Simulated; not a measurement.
**LiTlCrCdS4: two electronic states of one cell**

Aim: solve LiTlCrCdS4 (two films stacked) from each of its saved states, at one geometry and mesh, and see which is lowest and how they differ.

Computed, not measured: unnamed code, DFT, r2SCAN, with U_eff = 4.13 eV on Cr d, plane waves, PAW.

## (1) Geometry

Cell: a = 7.463 Å, b = 3.566 Å, c = 6.393 Å, α = 89.37°, β = 90.54°, γ = 78.02°. Nearest neighbours (Å): Cd1: 4 S at 2.49 to 2.85; Tl2: 3 S at 1.90 to 2.67, 1 Cr at 2.63; S3: 1 Li at 2.21, 1 Tl at 2.62, 2 Cd at 2.81 to 2.85; S4: 2 Cd at 2.49 to 2.52, 1 Tl at 2.67; Cr5: 4 S at 2.35 to 2.63, 1 Tl at 2.63; S6: 2 Cr at 2.35 to 2.51; S7: 2 Tl at 1.90 to 2.84, 2 Li at 2.58 to 2.71, 2 Cr at 2.63; Li8: 2 S at 2.21 to 2.58.

The coordinates stand in the input below.

The states: A, no atom with a moment over 0.3 μB (no spin polarisation); B, Cr5 up (collinear spin). Each run reads its own saved solution as saved_state.

## (2) State A: the run

File input.yaml:

```yaml
crystal:
  lattice:
    - [7.46175, -0.144372, -0.034001]
    - [0.807485, 3.473454, 0.019192]
    - [-0.030107, 0.043694, 6.392368]
  atoms:
    - { symbol: Cd, position: [0.02162, 0.110611, 0.334411] }
    - { symbol: Tl, position: [0.628643, 0.326862, 0.10148] }
    - { symbol: S, position: [0.320813, 0.472396, 0.307764] }
    - { symbol: S, position: [0.78499, 0.707266, 0.382897] }
    - { symbol: Cr, position: [0.84752, 0.062295, 0.791983] }
    - { symbol: S, position: [0.072871, 0.434373, 0.766596] }
    - { symbol: S, position: [0.592093, 0.671426, 0.86892] }
    - { symbol: Li, position: [0.433405, 0.273894, 0.620757] }
kpoints:
  mp_grid: { grid: [3, 5, 3], shift: [0.0, 0.0, 0.5] }
magnetization:
  spin_polarized: false
scf:
  occupations: { method: fermi_dirac }
  lower_state_search: "off"
  max_iter: 200
hamiltonian:
  pseudopotentials: { kind: paw }
  xc: r2scan
  hubbard:
    projectors: all-electron-ortho-atomic
    sites: [{ species: Cr, l: d, u_eff: 4.13 }]
basis:
  ecutwfc: 500
  fft_grid_basis: typed
output:
  forces: true
  stress: true
  eigenvalues: true
  populations: true
  elf: true
  write_potential: true
  volumetric_format: npy
  dos:
    e_range: [-12, 8]
    de: 0.05
    projected: { site_lists: { Cd: [Cd], Cr: [Cr], Li: [Li], S: [S], Tl: [Tl] } }
checkpoint:
  read: saved_state
```

What it wrote (excerpt; [...] marks lines left out):

```text
Warning: RAYON_NUM_THREADS=1 ignored (pool sized by the plan → 1); use --threads N
Cd: projections on atomic orbitals take those of the free atom [Ar 3d10] 4s2 4p6 4d10 5s2, of charge +0.00 (hamiltonian.pseudopotentials.projection_atoms); the dataset's partial waves leave at most 1.3e-5 of an orbital's norm unspanned inside its sphere
Tl: projections on atomic orbitals take those of the free atom [Xe 4f14] 5d10 6s2 6p1, of charge +0.00 (hamiltonian.pseudopotentials.projection_atoms); the dataset's partial waves leave at most 3.0e-5 of an orbital's norm unspanned inside its sphere
S: projections on atomic orbitals take those of the free atom [Ne] 3s2 3p4, of charge +0.00 (hamiltonian.pseudopotentials.projection_atoms); the dataset's partial waves leave at most 1.6e-7 of an orbital's norm unspanned inside its sphere
Cr: projections on atomic orbitals take those of the free atom [Ne] 3s2 3p6 3d5 4s1, of charge +0.00 (hamiltonian.pseudopotentials.projection_atoms); the dataset's partial waves leave at most 7.0e-7 of an orbital's norm unspanned inside its sphere
Li: projections on atomic orbitals take those of the free atom 1s2 2s1, of charge +0.00 (hamiltonian.pseudopotentials.projection_atoms); the dataset's partial waves leave at most 8.9e-11 of an orbital's norm unspanned inside its sphere
[...]
Pseudopotentials: kind: paw
Pseudopotential: Cd, paw, valence charge 20, recommended cutoff 500 eV (meta_gga), Cd.paw
[...]
k-points: 23 of 45 (time reversal used)
[...]
SCF iter   1: F=-26932.123853 eV  HF=-26931.680701 eV  |F-HF|=4.43e-1  |Δ(HF+E_count)|=         —  Δρ=8.18e-3  dr2=8.40e-3  dr2_τ=3.30e-2  ethr=1.16e-5  ⟨swp⟩=2.0  Hψ=6712  notcnv=0
[...]
SCF iter  19: F=-26932.147117 eV  HF=-26932.147117 eV  |F-HF|=5.31e-8  |Δ(HF+E_count)|=   8.62e-7  Δρ=7.05e-6  dr2=3.89e-8  dr2_τ=3.03e-9  ethr=4.39e-11  ⟨swp⟩=11.0  Hψ=7709  notcnv=0
[...]
SCF converged after 19 iterations
Free energy (F): -26932.147117 eV
[...]
E sigma→0 (E₀):  -26932.131531 eV
Entropy (-TS):   -0.031172 eV (-3.896 meV/atom)
Fermi energy:    7.812367 eV
[...]
--- Forces (eV/Å), atoms counted from 1 ---
  atom   1  Cd     2.41552318    -0.56987899     0.11608647
  atom   2  Tl    -2.08186353   -10.23726277    15.52137375
  atom   3  S     -0.80054280     0.04591736    -0.26189048
  atom   4  S     -0.28187473     1.62253323     0.13077890
  atom   5  Cr     1.58168437    -1.35283891    -1.87479147
  atom   6  S     -0.92067605     0.07721896     0.75265113
  atom   7  S      0.45641697    10.47162669   -14.77293344
  atom   8  Li    -0.36864847    -0.05730087     0.38879842
[...]
--- Stress (GPa, compression-positive) ---
       -1.389321       1.032696       0.970766
        1.032578      12.825964     -15.376367
        0.970723     -15.376061      25.856658
  P = ⅓ Tr σ = 12.4311 GPa (124.311 kbar)
--- Band table (eV; the first three rows and the last of 23) ---
[...]
Occupation matrices written to <dir>
--- Löwdin populations: 8 sites ---
  site symbol       q [e]
     0     Cd     18.6706
     1     Tl     12.7832
     2      S      6.7666
     3      S      6.6599
     4     Cr     13.2759
     5      S      6.6743
     6      S      6.3287
     7     Li      2.3278
  spilling = 0.006931 (of n_electrons = 74.000000)
```

It took 2.1 min on 1 thread of an x86-64 CPU, shared host; peak memory 1 GiB.

## (3) What state A looks like

States per cell by energy window, from dos.tsv and pdos.tsv (tetrahedra; eV from the Fermi level):

```
from    to  total  Cd d  Cr d   S p  Tl p
-9.0  -8.0   4.16  3.42  0.02  0.29  0.04
-8.0  -7.0   1.39  0.14  0.07  0.55  0.02
-7.0  -6.0   0.27  0.01  0.01  0.16  0.04
-6.0  -5.0   3.46  0.07  0.30  2.15  0.37
-5.0  -4.0   3.09  0.02  0.44  2.04  0.16
-4.0  -3.0   5.76  0.06  1.47  3.59  0.17
-3.0  -2.0   6.27  0.05  1.40  4.25  0.13
-2.0  -1.0   5.45  0.04  0.78  4.17  0.10
-1.0   0.0   1.70  0.01  0.14  1.44  0.03
 0.0   1.0   1.57  0.01  0.30  0.55  0.16
 1.0   2.0   4.47  0.01  2.69  0.79  0.19
 2.0   3.0   3.97  0.00  1.82  0.80  0.28
 3.0   4.0   2.10  0.00  0.12  0.36  0.49
```

On the mesh the valence top lies at -0.15 eV and the conduction bottom at 0.15 eV on this scale.

By element, from the tables in the log (a charge is positive for electrons lost): Löwdin charges also hold the electrons that the projection spills.

```csv
element,atoms,Löwdin charge (e)
Cd,1,+1.33
Tl,1,+0.22
S,4,-0.77 to -0.33
Cr,1,+0.72
Li,1,+0.67
```

The Löwdin projection spills 0.7 % of the electrons and depends on the orbitals chosen; where it disagrees with Bader's partition, neither is an observable.

Occupation eigenvalues of the Hubbard shells:

```
atom  shell  spin               eigenvalues
 Cr5      d  each  0.06 0.10 0.31 0.94 0.98
```

## (4) Run from state B

input.yaml, as its differences from that of step 2:

```diff
@@ -17,3 +17,3 @@
 magnetization:
-  spin_polarized: false
+  spin_polarized: true
 scf:
@@ -35,2 +35,3 @@
   eigenvalues: true
+  bader: true
   populations: true
```

What it wrote (excerpt; [...] marks lines left out):

```text
Warning: RAYON_NUM_THREADS=1 ignored (pool sized by the plan → 1); use --threads N
Cd: projections on atomic orbitals take those of the free atom [Ar 3d10] 4s2 4p6 4d10 5s2, of charge +0.00 (hamiltonian.pseudopotentials.projection_atoms); the dataset's partial waves leave at most 1.3e-5 of an orbital's norm unspanned inside its sphere
Tl: projections on atomic orbitals take those of the free atom [Xe 4f14] 5d10 6s2 6p1, of charge +0.00 (hamiltonian.pseudopotentials.projection_atoms); the dataset's partial waves leave at most 3.0e-5 of an orbital's norm unspanned inside its sphere
S: projections on atomic orbitals take those of the free atom [Ne] 3s2 3p4, of charge +0.00 (hamiltonian.pseudopotentials.projection_atoms); the dataset's partial waves leave at most 1.6e-7 of an orbital's norm unspanned inside its sphere
[...]
        0.320407     -14.834908      27.091029
  P = ⅓ Tr σ = 14.1272 GPa (141.272 kbar)
--- Band table (eV; the first three rows and the last of 46) ---
[...]
Occupation matrices written to <dir>
--- Löwdin populations: 8 sites ---
  site symbol       q [e]    m [muB]
     0     Cd     18.6705     0.0031
     1     Tl     12.7927     0.0076
     2      S      6.7538    -0.0460
     3      S      6.6557     0.0612
     4     Cr     13.2126     4.1540
     5      S      6.7167    -0.2941
     6      S      6.3514    -0.0356
     7     Li      2.3292     0.0034
  spilling = 0.006992 (of n_electrons = 74.000000)
--- Bader charges: 8 sites ---
  site symbol  charge [e]  shift [e]    m [muB]
     0     Cd      0.9596     0.0019     0.0172
     1     Tl      0.7467     0.0116     0.0428
     2      S     -0.9978     0.0001    -0.0423
     3      S     -0.8775     0.0020     0.0749
     4     Cr      1.1253     0.0008     3.9623
     5      S     -1.0424     0.0005    -0.1816
     6      S     -0.8115     0.0121     0.0268
     7     Li      0.8977     0.0006     0.0005
  estimated error of the sums over rays = 5.7e-4 e
```

Run time: 4.1 min. Hardware: 1 thread of an x86-64 CPU, shared host; peak memory 1.1 GiB.

## (5) State B: levels and charges

Counts of states in windows (eV from the Fermi level; tetrahedra), total and projected:

```csv
from,to,total,up,down,Cd d,Cr d,S p,Tl p
-8.0,-7.0,1.59,0.69,0.90,0.17,0.07,0.63,0.03
-7.0,-6.0,0.28,0.28,0.00,0.01,0.04,0.15,0.03
-6.0,-5.0,3.05,1.72,1.33,0.06,0.45,1.74,0.32
-5.0,-4.0,4.22,2.82,1.40,0.03,1.33,2.18,0.21
-4.0,-3.0,5.40,3.33,2.07,0.05,1.64,3.05,0.16
-3.0,-2.0,5.73,2.95,2.79,0.05,0.63,4.50,0.11
-2.0,-1.0,5.18,2.65,2.53,0.05,0.30,4.37,0.12
-1.0,0.0,2.13,1.25,0.88,0.02,0.09,1.85,0.05
0.0,1.0,1.62,0.86,0.76,0.01,0.24,0.69,0.15
1.0,2.0,1.93,1.38,0.56,0.00,0.34,0.75,0.16
2.0,3.0,1.73,0.93,0.79,0.01,0.10,0.42,0.31
3.0,4.0,2.79,0.95,1.84,0.00,0.59,0.39,0.53
4.0,5.0,4.47,1.42,3.05,0.00,1.59,0.45,0.44
```

Gathered by element (positive charge: electrons given up): Löwdin charges also hold the electrons that the projection spills.

| element | atoms | Bader charge (e) | Bader volume (Å³) | Löwdin charge (e) | Bader moment, size (μB) |
| --- | --- | --- | --- | --- | --- |
| Cd | 1 | +0.96 | 18.4 | +1.33 | 0.02 |
| Tl | 1 | +0.75 | 18.6 | +0.21 | 0.04 |
| S | 4 | -1.04 to -0.81 | 23.8 to 31.7 | -0.75 to -0.35 | 0.03 to 0.18 |
| Cr | 1 | +1.13 | 13.3 | +0.79 | 3.96 |
| Li | 1 | +0.90 | 4.0 | +0.67 | 0.00 |

The Löwdin projection spills 0.7 % of the electrons and depends on the orbitals chosen; where it disagrees with Bader's partition, neither is an observable.

Occupation eigenvalues of the Hubbard shells:

```
atom  shell  spin               eigenvalues
 Cr5      d    up  0.49 0.94 0.98 0.99 0.99
 Cr5      d  down  0.03 0.04 0.05 0.06 0.16
```

The main site moments: Cr5 up.

## (6) The states side by side

```
state  free energy (meV/atom)  largest site moment (μB)  size of the net moment (μB/cell)    gap (eV)  pressure (GPa)  largest force (eV/Å)  SCF cycles
    A                   414.7                         –                                 –        0.31            12.4                 18.71          19
    B                     0.0                      3.51                              3.90  narrow gap            14.1                 18.95           8
```

**Reading.** State B wins by 414.7 meV per atom over A. The atoms are far from rest (forces to 19.0 eV/Å), so order and character hold for this geometry alone. At the same volume their pressures differ by 1.7 GPa, the state with the larger moments having the higher pressure, so it wants the larger volume. Not all runs allow spin: where it is off, the gap in energy is mostly the cost of forbidding moments, not two ends of one search.

Limits of this run: a band edge lies within two smearing widths of the Fermi level; atoms or cell far from equilibrium; the k mesh is coarse for a cell without a gap; the gap is not wide against the smearing.
